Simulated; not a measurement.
# Ba3Y: which structure is lowest, part 2 of 4

Aim: relax 2 candidate structures of Ba3Y by the same steps and rank them by energy.

DFT PBE, scalar-relativistic, plane waves, PAW.

### Step 4. Changing settings: xc_grid 4, dr2_threshold 1.0e-08

Input file input.yaml:

```yaml
crystal:
  lattice:
    - [6.6971767224, 0.0, 0.0]
    - [-3.3485883612, 5.7999251753, 0.0]
    - [0.0, 0.0, 6.9548679322]
  atoms:
    - { symbol: Ba, position: [0.0, 0.0, 0.5] }
    - { symbol: Ba, position: [0.3333333333, 0.6666666667, 0.0] }
    - { symbol: Ba, position: [0.6666666667, 0.3333333333, 0.0] }
    - { symbol: "Y", position: [0.0, 0.0, 0.0] }
basis:
  ecutwfc: 420
  xc_grid: 4
kpoints:
  mp_grid: { grid: [12, 12, 8] }
hamiltonian:
  xc: pbe
scf:
  occupations: { method: gaussian, width: 0.1 }
  convergence: { dr2_threshold: 1.0e-08 }
output:
  forces: true
  eigenvalues: true
  stress: true
```

Started as:

```bash
> dft run input.yaml --threads 1 --pin off --max-ram 2560MiB --backend cpu --events-out ev --progress --plain --runs-dir out
```

The log of the run, shortened:

```text
Warning: output.stress: scf.convergence.dr2_threshold = 1e-8 eV is looser than the 4e-10 eV advised for a printed stress (1e-10 eV for each atom of the cell: 4). What an SCF threshold leaves in a stress goes as its square root, and in the free energy as the threshold itself, and one [...]
Warning: RAYON_NUM_THREADS=1 ignored (pool sized by the plan → 1); use --threads N
[...]
Pseudopotentials: kind: paw
Pseudopotential: Ba, paw, valence charge 10, recommended cutoff 420 eV (normal), Ba.paw
Pseudopotential: Y, paw, valence charge 11, recommended cutoff 420 eV (normal), Y.paw
[...]
E sigma→0 (E₀):  -21694.894560 eV
Entropy (-TS):   -0.064849 eV (-16.212 meV/atom)
Fermi energy:    4.582781 eV
[...]
--- Forces (eV/Å), atoms counted from 1 ---
  atom   1  Ba     0.00000000     0.00000000     0.00000000
  atom   2  Ba    -0.00000000    -0.00000000     0.00000000
  atom   3  Ba    -0.00000000     0.00000000    -0.00000000
  atom   4  Y     -0.00000000     0.00000000    -0.00000000
[...]
--- Stress (GPa, compression-positive) ---
        0.027552      -0.000000       0.000000
        0.000000       0.027552       0.000000
        0.000000       0.000000       0.002750
  P = ⅓ Tr σ = 0.0193 GPa (0.193 kbar)
--- Band table (eV; the first three rows and the last of 95) ---
[... band rows left out ...]
[...]
```

Wall time 64 s (1 thread of Intel Xeon Platinum 8259CL at 2.50GHz (Skylake/Cascade Lake), shared host); peak memory 1 GiB.

| run | ending | energy change | pressure (GPa) | gap (eV) | force (eV/Å) | cycles | time |
| --- | --- | --- | --- | --- | --- | --- | --- |
| step 3 | converged | 0 | 0.0 | 0.00 | 0.00 | - | 4.9 min |
| variant | converged | 0.0 meV/atom | 0.0 | 0.00 | 0.00 | 9 | 64 s |

Changing the numerical grids and convergence setting leaves the energy as it was (0.0 meV/atom).

### Step 5. Second relaxation (candidate A)

Input file input.yaml:

```yaml
crystal:
  lattice:
    - [6.6971767224, 0.0, 0.0]
    - [-3.3485883612, 5.7999251753, 0.0]
    - [0.0, 0.0, 6.9548679322]
  atoms:
    - { symbol: Ba, position: [0.0, 0.0, 0.5] }
    - { symbol: Ba, position: [0.3333333333, 0.6666666667, 0.0] }
    - { symbol: Ba, position: [0.6666666667, 0.3333333333, 0.0] }
    - { symbol: "Y", position: [0.0, 0.0, 0.0] }
basis:
  ecutwfc: 420
kpoints:
  mp_grid: { grid: [12, 12, 8] }
hamiltonian:
  xc: pbe
scf:
  occupations: { method: gaussian, width: 0.1 }
output:
  forces: true
  stress: true
  eigenvalues: true
relax:
  adjacent_minimum: "off"
  f_tol: 0.01
  max_steps: 80
  cell: { stress_tol: 0.05 }
```

Started as:

```bash
> dft run input.yaml --threads 1 --pin off --max-ram 2560MiB --backend cpu --events-out ev --progress --plain --runs-dir out
```

The log of the run, shortened:

```text
Warning: RAYON_NUM_THREADS=1 ignored (pool sized by the plan → 1); use --threads N
[...]
[... 4 set-up lines as earlier in the session ...]
[...]
Crystal: 4 atoms, lattice volume = 270.149 Å³
[...]
  F+E_penalty+E_count = -21694.92698434 eV   max|allowed force component| = 2.776e-17 eV/Å   (the final SCF, on the basis selected at the relaxed cell)
  cell:  # Å, volume = 270.1488 Å³
    - [6.697176722439142, 0.0, 0.0]
    - [-3.348588361219571, 5.799925175266102, 0.0]
    - [0.0, 0.0, 6.9548679322]
  atoms:
    - { symbol: Ba, position: [0.0, 0.0, 0.5000000000000001] }
    - { symbol: Ba, position: [0.3333333333333333, 0.6666666666666667, 0.0] }
    - { symbol: Ba, position: [0.6666666666666667, 0.3333333333333333, 0.0] }
    - { symbol: Y, position: [0.0, 0.0, 0.0] }
```

Run time: 1.9 min. Hardware: 1 thread of Intel Xeon Platinum 8259CL at 2.50GHz (Skylake/Cascade Lake), shared host; peak memory 0.86 GiB.

Relaxation path:

```csv
step,energy from step 1 (eV/cell),largest force component (eV/Å),pressure (GPa),volume (Å³)
1,0.0000,0.0000,0.02,270.15
2,0.0000,0.0000,0.02,270.15
```

Step 1 is the start. Step 2 repeats the geometry before it on a plane-wave basis chosen anew for that cell, so its energy need not be comparable with the rows above.

|  | before | after | change |
| --- | --- | --- | --- |
| a (Å) | 6.697 | 6.697 | 0.0 % |
| b (Å) | 6.697 | 6.697 | 0.0 % |
| c (Å) | 6.955 | 6.955 | 0.0 % |
| volume (Å³/atom) | 67.54 | 67.54 | 0.0 % |
| shortest distance (Å) | 3.477 | 3.477 | 0.0 % |
| space group (0.01 Å) | P6/mmm | P6/mmm | same |

Forces and stress were held to the start's 24 operations: a distortion of lower symmetry was not tested.

### Step 6. Candidate B: random cell with space group Pm-3n (No. 223)

Symmetry: Pm-3n, No. 223, cubic system. The conventional cell has a = 7.658 Å, b = 7.658 Å, c = 7.658 Å, α = 90.00°, β = 90.00°, γ = 90.00°. Ba (site symmetry -4m2) has 2 Ba at 3.83 Å and 4 Y at 4.28 Å as nearest neighbours. Around Y (site symmetry m-3) lie 12 Ba at 4.28 Å.

```
CELL_PARAMETERS angstrom
7.65850 0.00000 0.00000
0.00000 7.65850 0.00000
0.00000 0.00000 7.65850
ATOMIC_POSITIONS crystal
Ba 0.50000 0.25000 0.00000
Ba 0.50000 0.75000 0.00000
Ba 0.00000 0.50000 0.25000
Ba 0.25000 0.00000 0.50000
Ba 0.75000 0.00000 0.50000
Ba 0.00000 0.50000 0.75000
Y 0.00000 0.00000 0.00000
Y 0.50000 0.50000 0.50000
```

### Step 7. Rough relaxation on the coarse mesh (candidate B)

Input file input.yaml:

```yaml
crystal:
  lattice:
    - [7.65849617, 0.0, 0.0]
    - [0.0, 7.65849617, 0.0]
    - [0.0, 0.0, 7.65849617]
  atoms:
    - { symbol: Ba, position: [0.5, 0.25, 0.0] }
    - { symbol: Ba, position: [0.5, 0.75, 0.0] }
    - { symbol: Ba, position: [0.0, 0.5, 0.25] }
    - { symbol: Ba, position: [0.25, 0.0, 0.5] }
    - { symbol: Ba, position: [0.75, 0.0, 0.5] }
    - { symbol: Ba, position: [0.0, 0.5, 0.75] }
    - { symbol: "Y", position: [0.0, 0.0, 0.0] }
    - { symbol: "Y", position: [0.5, 0.5, 0.5] }
basis:
  ecutwfc: 420
kpoints:
  mp_grid: { grid: [2, 2, 2] }
hamiltonian:
  xc: pbe
scf:
  occupations: { method: gaussian, width: 0.1 }
  lower_state_search: "off"
output:
  forces: true
  stress: true
  eigenvalues: true
relax:
  adjacent_minimum: "off"
  f_tol: 0.04
  max_steps: 70
  cell: { stress_tol: 0.4 }
```

Started as:

```bash
> dft run input.yaml --threads 1 --pin off --max-ram 2560MiB --backend cpu --events-out ev --progress --plain --runs-dir out
```

The log of the run:

```text
Warning: RAYON_NUM_THREADS=1 ignored (pool sized by the plan → 1); use --threads N
[... 9 set-up lines as earlier in the session ...]
Crystal: 8 atoms, lattice volume = 449.190 Å³
Basis set: ecut = 420 eV, 8733 PW (Γ), exchange–correlation on 108×108×108 points (8 copies of the dense FFT grid, shifted against one another)
Bands: 50, of which v1, the nominal top of the filled ones, is band 41 counted from 1 (40 counted from 0)
Symmetry: 48 space group operations
Space group: Pm-3n (ITA 223), of the structure as read, at distance tolerance 7.7e-5 Å
k-points: 4 of 8
[... 8 set-up lines as earlier in the session ...]
SCF iter   1: F=—  HF=-43391.788341 eV  |F-HF|=—  |Δ(HF+E_count)|=         —  Δρ=1.52e-3  dr2=1.06e-2  ethr=1.77e-3  ⟨swp⟩=13.8  Hψ=1088  notcnv=0
preconditioner: auto → Kerker (q_TF=auto, 2.055 Å⁻¹)  [metal: Δε(μ)=0.070 eV  Ē_g=1.294 eV  σ=0.100 eV  W_gap=0.38  n_scr=80 (ndim 8)  ℏωp=7.4 eV  f_vac=0.000  D(μ)=34.04/eV (n_scr^D=388)]
SCF iter   2: F=—  HF=-43391.799445 eV  |F-HF|=—  |Δ(HF+E_count)|=   1.11e-2  Δρ=9.78e-4  dr2=6.00e-3  ethr=1.29e-5  ⟨swp⟩=3.2  Hψ=400  notcnv=0
SCF iter   3: F=—  HF=-43391.800761 eV  |F-HF|=—  |Δ(HF+E_count)|=   1.32e-3  Δρ=4.03e-4  dr2=1.31e-3  ethr=7.32e-6  ⟨swp⟩=1.8  Hψ=205  notcnv=0
SCF iter   4: F=—  HF=-43391.800887 eV  |F-HF|=—  |Δ(HF+E_count)|=   1.26e-4  Δρ=9.34e-5  dr2=6.99e-5  ethr=1.59e-6  ⟨swp⟩=2.2  Hψ=359  notcnv=0
SCF iter   5: F=—  HF=-43391.801175 eV  |F-HF|=—  |Δ(HF+E_count)|=   2.88e-4  Δρ=1.90e-5  dr2=2.86e-6  ethr=8.53e-8  ⟨swp⟩=3.0  Hψ=398  notcnv=0
SCF iter   6: F=—  HF=-43391.801175 eV  |F-HF|=—  |Δ(HF+E_count)|=   8.75e-7  Δρ=4.20e-6  dr2=1.23e-7  ethr=3.49e-9  ⟨swp⟩=2.8  Hψ=345  notcnv=0
SCF iter   7: F=-43391.801175 eV  HF=-43391.801175 eV  |F-HF|=5.53e-10  |Δ(HF+E_count)|=   5.38e-8  Δρ=8.00e-7  dr2=4.31e-9  ethr=1.22e-10  ⟨swp⟩=9.5  Hψ=938  notcnv=0
SCF 1 converged in 7 iterations: F = -43391.801175 eV  dr2 = 4.31e-9
relax step   1: F+E_penalty+E_count = -43391.80117549 eV  Δ(F+E_penalty+E_count) = +0.000e0 eV  max|allowed force component| = 6.650e-18 eV/Å  Δτ_max = 0.0000 Å  P = -0.825 GPa  Ω = 449.190 Å³  (7 SCF iters, dr2 threshold 1.00e-7 eV, accepted)
Crystal: 8 atoms, lattice volume = 436.654 Å³
Basis set: ecut = 420 eV, 8409 PW (Γ), exchange–correlation on 108×108×108 points (8 copies of the dense FFT grid, shifted against one another)
[... 2 set-up lines as earlier in the session ...]
iter 1 solved again at ethr=9.37e-6 eV; its pass at ethr=3.10e-3 eV (dr2=7.69e-3 eV) is discarded
SCF iter   1: F=—  HF=-43391.857166 eV  |F-HF|=—  |Δ(HF+E_count)|=         —  Δρ=7.67e-4  dr2=9.81e-3  ethr=9.37e-6  ⟨swp⟩=2.8  Hψ=969  notcnv=0
preconditioner: auto → Kerker (q_TF=auto, 2.065 Å⁻¹)  [metal: Δε(μ)=0.082 eV  Ē_g=1.314 eV  σ=0.100 eV  W_gap=0.44  n_scr=80 (ndim 8)  ℏωp=7.5 eV  f_vac=0.000  D(μ)=32.21/eV (n_scr^D=364)]
SCF iter   2: F=—  HF=-43391.856105 eV  |F-HF|=—  |Δ(HF+E_count)|=   1.06e-3  Δρ=3.87e-4  dr2=2.15e-3  ethr=9.37e-6  ⟨swp⟩=2.0  Hψ=227  notcnv=0
SCF iter   3: F=—  HF=-43391.855942 eV  |F-HF|=—  |Δ(HF+E_count)|=   1.64e-4  Δρ=7.55e-5  dr2=4.51e-5  ethr=2.62e-6  ⟨swp⟩=2.2  Hψ=245  notcnv=0
SCF iter   4: F=—  HF=-43391.856212 eV  |F-HF|=—  |Δ(HF+E_count)|=   2.71e-4  Δρ=2.94e-5  dr2=1.77e-5  ethr=5.49e-8  ⟨swp⟩=2.5  Hψ=388  notcnv=0
SCF iter   5: F=—  HF=-43391.856211 eV  |F-HF|=—  |Δ(HF+E_count)|=   1.57e-6  Δρ=8.08e-6  dr2=1.05e-6  ethr=2.16e-8  ⟨swp⟩=2.0  Hψ=232  notcnv=0
SCF iter   6: F=-43391.856211 eV  HF=-43391.856211 eV  |F-HF|=1.05e-9  |Δ(HF+E_count)|=   3.47e-8  Δρ=1.45e-6  dr2=1.73e-8  ethr=9.76e-10  ⟨swp⟩=9.0  Hψ=957  notcnv=0
SCF 2 converged in 6 iterations: F = -43391.856211 eV  dr2 = 1.73e-8
relax step   2: F+E_penalty+E_count = -43391.85621094 eV  Δ(F+E_penalty+E_count) = -5.504e-2 eV  max|allowed force component| = 1.677e-17 eV/Å  Δτ_max = 0.0000 Å  P = -0.571 GPa  Ω = 436.654 Å³  energy of the carried Pulay correction = +1.217e-4 eV  (6 SCF iters, dr2 threshold 8.00e-7 eV, accepted)
Crystal: 8 atoms, lattice volume = 410.935 Å³
Basis set: ecut = 420 eV, 8121 PW (Γ), exchange–correlation on 108×108×108 points (8 copies of the dense FFT grid, shifted against one another)
iter 1 solved again at ethr=2.97e-5 eV; its pass at ethr=3.10e-3 eV (dr2=2.44e-2 eV) is discarded
SCF iter   1: F=—  HF=-43391.901050 eV  |F-HF|=—  |Δ(HF+E_count)|=         —  Δρ=1.51e-3  dr2=3.01e-2  ethr=2.97e-5  ⟨swp⟩=2.5  Hψ=994  notcnv=0
preconditioner: auto → Kerker (q_TF=auto, 2.086 Å⁻¹)  [metal: Δε(μ)=0.055 eV  Ē_g=1.349 eV  σ=0.100 eV  W_gap=0.30  n_scr=80 (ndim 8)  ℏωp=7.8 eV  f_vac=0.000  D(μ)=31.57/eV (n_scr^D=364)]
SCF iter   2: F=—  HF=-43391.897497 eV  |F-HF|=—  |Δ(HF+E_count)|=   3.55e-3  Δρ=8.03e-4  dr2=7.24e-3  ethr=2.97e-5  ⟨swp⟩=2.0  Hψ=228  notcnv=0
SCF iter   3: F=—  HF=-43391.896744 eV  |F-HF|=—  |Δ(HF+E_count)|=   7.52e-4  Δρ=1.39e-4  dr2=1.29e-4  ethr=8.83e-6  ⟨swp⟩=2.0  Hψ=244  notcnv=0
SCF iter   4: F=—  HF=-43391.897067 eV  |F-HF|=—  |Δ(HF+E_count)|=   3.23e-4  Δρ=4.29e-5  dr2=2.69e-5  ethr=1.58e-7  ⟨swp⟩=2.5  Hψ=393  notcnv=0
SCF iter   5: F=—  HF=-43391.897066 eV  |F-HF|=—  |Δ(HF+E_count)|=   1.05e-6  Δρ=1.05e-5  dr2=8.44e-7  ethr=3.28e-8  ⟨swp⟩=2.5  Hψ=238  notcnv=0
SCF iter   6: F=-43391.897067 eV  HF=-43391.897067 eV  |F-HF|=6.47e-8  |Δ(HF+E_count)|=   1.72e-7  Δρ=3.13e-6  dr2=1.28e-7  ethr=9.76e-10  ⟨swp⟩=8.2  Hψ=943  notcnv=0
SCF 3 converged in 6 iterations: F = -43391.897067 eV  dr2 = 1.28e-7
relax step   3: F+E_penalty+E_count = -43391.89706653 eV  Δ(F+E_penalty+E_count) = -4.086e-2 eV  max|allowed force component| = 7.662e-18 eV/Å  Δτ_max = 0.0000 Å  P = +0.099 GPa  Ω = 410.935 Å³  energy of the carried Pulay correction = +3.826e-4 eV  (6 SCF iters, dr2 threshold 8.00e-7 eV, accepted)
Basis set: ecut = 420 eV, 8121 PW (Γ), exchange–correlation on 100×100×100 points (8 copies of the dense FFT grid, shifted against one another)
[... 1 set-up line as earlier in the session ...]
iter 1 solved again at ethr=6.69e-7 eV; its pass at ethr=3.10e-3 eV (dr2=5.48e-4 eV) is discarded
SCF iter   1: F=—  HF=-43391.897131 eV  |F-HF|=—  |Δ(HF+E_count)|=         —  Δρ=2.46e-5  dr2=3.80e-7  ethr=6.69e-7  ⟨swp⟩=5.0  Hψ=1751  notcnv=0
eigensolver tolerance schedule: the retry pair's looser diagonalisation over-reported the residual by 1441.62 of it (diagonalisation noise at 0.45 of the residual, at the tolerance the schedule requests for it); recorded, not acted on — ethr = c·dr2/N_el stays at c = 1.0e-1
preconditioner: auto → Kerker (q_TF=auto, 2.086 Å⁻¹)  [metal: Δε(μ)=0.042 eV  Ē_g=1.341 eV  σ=0.100 eV  W_gap=0.23  n_scr=80 (ndim 8)  ℏωp=7.8 eV  f_vac=0.000  D(μ)=32.55/eV (n_scr^D=388)]
SCF iter   2: F=—  HF=-43391.896649 eV  |F-HF|=—  |Δ(HF+E_count)|=   4.82e-4  Δρ=1.29e-5  dr2=1.02e-7  ethr=4.63e-10  ⟨swp⟩=3.8  Hψ=471  notcnv=0
iter 3 did not close the SCF: its close was put off for the readings that it lacked (scf_convergence_deferred on its scf_iter line)
SCF iter   3: F=-43391.896650 eV  HF=-43391.896650 eV  |F-HF|=2.40e-10  |Δ(HF+E_count)|=   3.52e-7  Δρ=8.36e-7  dr2=4.87e-9  ethr=1.24e-10  ⟨swp⟩=2.0  Hψ=327  notcnv=0
iter 4 did not close the SCF: its close was put off for the readings that it lacked (scf_convergence_deferred on its scf_iter line)
SCF iter   4: F=-43391.896650 eV  HF=-43391.896650 eV  |F-HF|=0.00e0  |Δ(HF+E_count)|=  6.77e-10  Δρ=4.15e-7  dr2=1.03e-9  ethr=5.93e-12  ⟨swp⟩=2.5  Hψ=348  notcnv=0
iter 5 did not close the SCF: its close was put off for the readings that it lacked (scf_convergence_deferred on its scf_iter line)
SCF iter   5: F=-43391.896650 eV  HF=-43391.896650 eV  |F-HF|=6.55e-11  |Δ(HF+E_count)|=  1.02e-10  Δρ=8.07e-8  dr2=6.35e-11  ethr=1.26e-12  ⟨swp⟩=2.5  Hψ=286  notcnv=0
SCF iter   6: F=-43391.896650 eV  HF=-43391.896650 eV  |F-HF|=2.18e-11  |Δ(HF+E_count)|=  2.18e-11  Δρ=2.05e-8  dr2=4.40e-12  ethr=1.00e-12  ⟨swp⟩=2.2  Hψ=582  notcnv=0
SCF 4 converged in 6 iterations: F = -43391.896650 eV  dr2 = 4.40e-12
relax step   4: F+E_penalty+E_count = -43391.89664982 eV  Δ(F+E_penalty+E_count) = +4.167e-4 eV  max|allowed force component| = 5.204e-18 eV/Å  Δτ_max = 0.0000 Å  P = +0.099 GPa  Ω = 410.935 Å³  stress off target by 9.92e-2 GPa  SCF on the basis re-selected at this cell (its energy is not comparable with the rows above)  (6 SCF iters)
basis re-selected at this cell: Δ(F+E_penalty+E_count) = +4.167e-4 eV, ΔP = +0.000 GPa vs the last step (what re-selecting the basis moved, of the pressure what is left beyond the Pulay correction that the steps carried, after the strain that the cell walked since its last selection, with what the two solves' SCF thresholds leave and, on support functions, any second-order correction that the steps lacked; it is no measure of the basis error at this ecutwfc). The dense FFT grid was sized anew with the basis: this SCF ran on 50×50×50 points, the steps before it on 54×54×54, so part of this shift can come from that change (see relax.cell in the input reference). This SCF's stress stands 9.92e-2 GPa from its target on what of the cell is left free (relax.cell.stress_tol is 4.00e-1 GPa) and its largest allowed force component is 5.20e-18 eV/Å (relax.f_tol is 4.00e-2 eV/Å): within both
SCF converged after 6 iterations
Free energy (F): -43391.896650 eV
Harris-Foulkes:  -43391.896650 eV  (|F-HF|=2.18e-11)
Internal energy: -43391.733886 eV  (E = F + TS)
E sigma→0 (E₀):  -43391.815268 eV
Entropy (-TS):   -0.162764 eV (-20.345 meV/atom)
Fermi energy:    7.162738 eV
--- Per-component energies (eV) ---
  E_band       = -734.416531
  E_kinetic    = 1610.465042
  E_local      = -3531.065037  (includes V_loc(G=0)·N_el)
  E_nonlocal   = 444.417431
  E_hartree    = 1131.254092
  E_xc         = -1345.307062
  E_vxc        = -1199.383793  (∫ρ·V_xc dr)
  E_paw        = -37006.065798  (= ΣΔE_a)
  E_vpaw       = -321.358294  (= ΣTr[D̂ρ^β])
  E_aug_tail   = -0.000005  (compensation charges beyond the density's cutoff)
  E_ewald      = -4695.432548
  E_smearing   = -0.162764  (= −TS)
  E_closure    = 0.000000  (closes the sum)
  Σ components = -43391.896650   (vs F -43391.896650, Δ=0.00e0)
--- Forces (eV/Å), atoms counted from 1 ---
  atom   1  Ba     0.00000000    -0.00000000     0.00000000
  atom   2  Ba    -0.00000000     0.00000000    -0.00000000
  atom   3  Ba    -0.00000000     0.00000000     0.00000000
  atom   4  Ba     0.00000000    -0.00000000    -0.00000000
  atom   5  Ba     0.00000000     0.00000000     0.00000000
  atom   6  Ba     0.00000000    -0.00000000    -0.00000000
  atom   7  Y     -0.00000000    -0.00000000     0.00000000
  atom   8  Y      0.00000000     0.00000000     0.00000000
  max |Σ_I F_I| component: 8.10e-18 eV/Å
--- Stress (GPa, compression-positive) ---
        0.099228      -0.000000      -0.000000
       -0.000000       0.099228       0.000000
       -0.000000       0.000000       0.099228
  P = ⅓ Tr σ = 0.0992 GPa (0.992 kbar)
--- Band table (eV) ---
  k-point 0: bands = ["-36.7840", "-36.7840", "-21.4971", "-21.4648", "-21.4648", "-21.3580", "-21.3580", "-21.3580", "-16.7354", "-16.7354", "-16.7354", "-16.7352", "-16.7352", "-16.7352", "-7.3587", "-7.3587", "-7.2553", "-6.8131", "-6.8131", "-6.8131", "-6.5646", "-6.5646", "-6.5646", "-6.5463", "-6.5463", "-6.5463", "-6.4840", "-6.4840", "-6.4840", "-6.1828", "-6.1828", "-6.1828", "3.7600", "5.3851", "6.1850", "6.1850", "6.6342", "6.6342", "6.6342", "7.1015", "7.1015", "7.1015", "7.1139", "7.1139", "7.1139", "7.4350", "7.4350", "7.4350", "7.4657", "7.6520"]
  k-point 1: bands = ["-36.7840", "-36.7840", "-21.4777", "-21.4777", "-21.4155", "-21.4155", "-21.3579", "-21.3579", "-16.7355", "-16.7355", "-16.7353", "-16.7353", "-16.7349", "-16.7349", "-7.3338", "-7.3338", "-6.8063", "-6.8063", "-6.7894", "-6.7894", "-6.6757", "-6.6757", "-6.6045", "-6.6045", "-6.5246", "-6.5246", "-6.5138", "-6.5138", "-6.4815", "-6.4815", "-6.1840", "-6.1840", "4.6553", "4.6553", "5.8858", "5.8858", "6.4945", "6.4945", "6.9984", "6.9984", "7.2447", "7.2447", "7.2520", "7.2520", "7.3770", "7.3770", "7.4110", "7.4110", "7.6877", "7.6877"]
  k-point 2: bands = ["-36.7840", "-36.7840", "-21.4758", "-21.4287", "-21.4175", "-21.4175", "-21.4065", "-21.3579", "-16.7354", "-16.7354", "-16.7352", "-16.7351", "-16.7348", "-16.7347", "-7.3350", "-6.8369", "-6.8369", "-6.8293", "-6.7499", "-6.7398", "-6.7042", "-6.7042", "-6.6518", "-6.6518", "-6.6430", "-6.5467", "-6.5415", "-6.5415", "-6.4731", "-6.4731", "-6.4646", "-6.1850", "5.1656", "5.1656", "5.6087", "5.7112", "6.2322", "6.3064", "6.3064", "7.1320", "7.1855", "7.1855", "7.3848", "7.4395", "7.4645", "7.5065", "7.5065", "7.5268", "7.5268", "7.8301"]
  k-point 3: bands = ["-36.7840", "-36.7840", "-21.4176", "-21.4176", "-21.4176", "-21.4176", "-21.4176", "-21.4176", "-16.7350", "-16.7350", "-16.7350", "-16.7350", "-16.7350", "-16.7350", "-6.8184", "-6.8184", "-6.8184", "-6.8184", "-6.8184", "-6.8184", "-6.7694", "-6.7694", "-6.5732", "-6.5732", "-6.5732", "-6.5732", "-6.5732", "-6.5732", "-6.5252", "-6.5252", "-6.5252", "-6.5252", "5.5056", "5.5056", "6.1965", "6.1965", "6.1965", "6.1965", "6.1965", "6.1965", "7.1736", "7.1736", "7.1736", "7.1736", "7.4584", "7.4584", "7.4584", "7.4584", "7.4584", "7.4584"]
--- Relaxed structure (3 steps of the walk, 3 accepted, 1 SCFs on fresh bases) ---
  F+E_penalty+E_count = -43391.89664982 eV   max|allowed force component| = 5.204e-18 eV/Å   (the final SCF, on the basis selected at the relaxed cell)
  cell:  # Å, volume = 410.9350 Å³
    - [7.434601492251633, 3.350315632423629e-33, 1.5407439555097885e-33]
    - [2.5799436546687345e-33, 7.434601492251633, 2.5679065925163143e-34]
    - [1.0271626370065256e-33, 2.5679065925163143e-34, 7.434601492251633]
  atoms:
    - { symbol: Ba, position: [0.5, 0.25, 1.3097721673231365e-35] }
    - { symbol: Ba, position: [0.5, 0.75, -2.0432445810240949e-35] }
    - { symbol: Ba, position: [-3.176197505758613e-35, 0.5, 0.25] }
    - { symbol: Ba, position: [0.25, 1.0111441131734626e-34, 0.5] }
    - { symbol: Ba, position: [0.75, -8.330150984175165e-35, 0.5] }
    - { symbol: Ba, position: [-3.176197505758616e-35, 0.5, 0.75] }
    - { symbol: Y, position: [2.0628911635339405e-35, -7.858633003938827e-36, 5.239088669292555e-37] }
    - { symbol: Y, position: [0.5, 0.5, 0.5] }
```

Wall time 37 s (1 thread of Intel Xeon Platinum 8259CL at 2.50GHz (Skylake/Cascade Lake), shared host); peak memory 0.65 GiB.

Step by step:

```csv
step,energy from step 1 (eV/cell),largest force component (eV/Å),pressure (GPa),volume (Å³)
1,0.0000,0.0000,-0.83,449.19
2,-0.0550,0.0000,-0.57,436.65
3,-0.0959,0.0000,0.10,410.93
4,-0.0955,0.0000,0.10,410.93
```

Step 1 is the start. Step 4 repeats the geometry before it on a plane-wave basis chosen anew for that cell, so its energy need not be comparable with the rows above.

|  | before | after | change |
| --- | --- | --- | --- |
| a (Å) | 7.658 | 7.435 | -2.9 % |
| b (Å) | 7.658 | 7.435 | -2.9 % |
| c (Å) | 7.658 | 7.435 | -2.9 % |
| volume (Å³/atom) | 56.15 | 51.37 | -8.5 % |
| shortest distance (Å) | 3.829 | 3.717 | -2.9 % |
| space group (0.01 Å) | Pm-3n | Pm-3n | same |

The run keeps the 48 symmetry operations of the start, so it could not have lowered the symmetry.

[end of part 2 of 4]
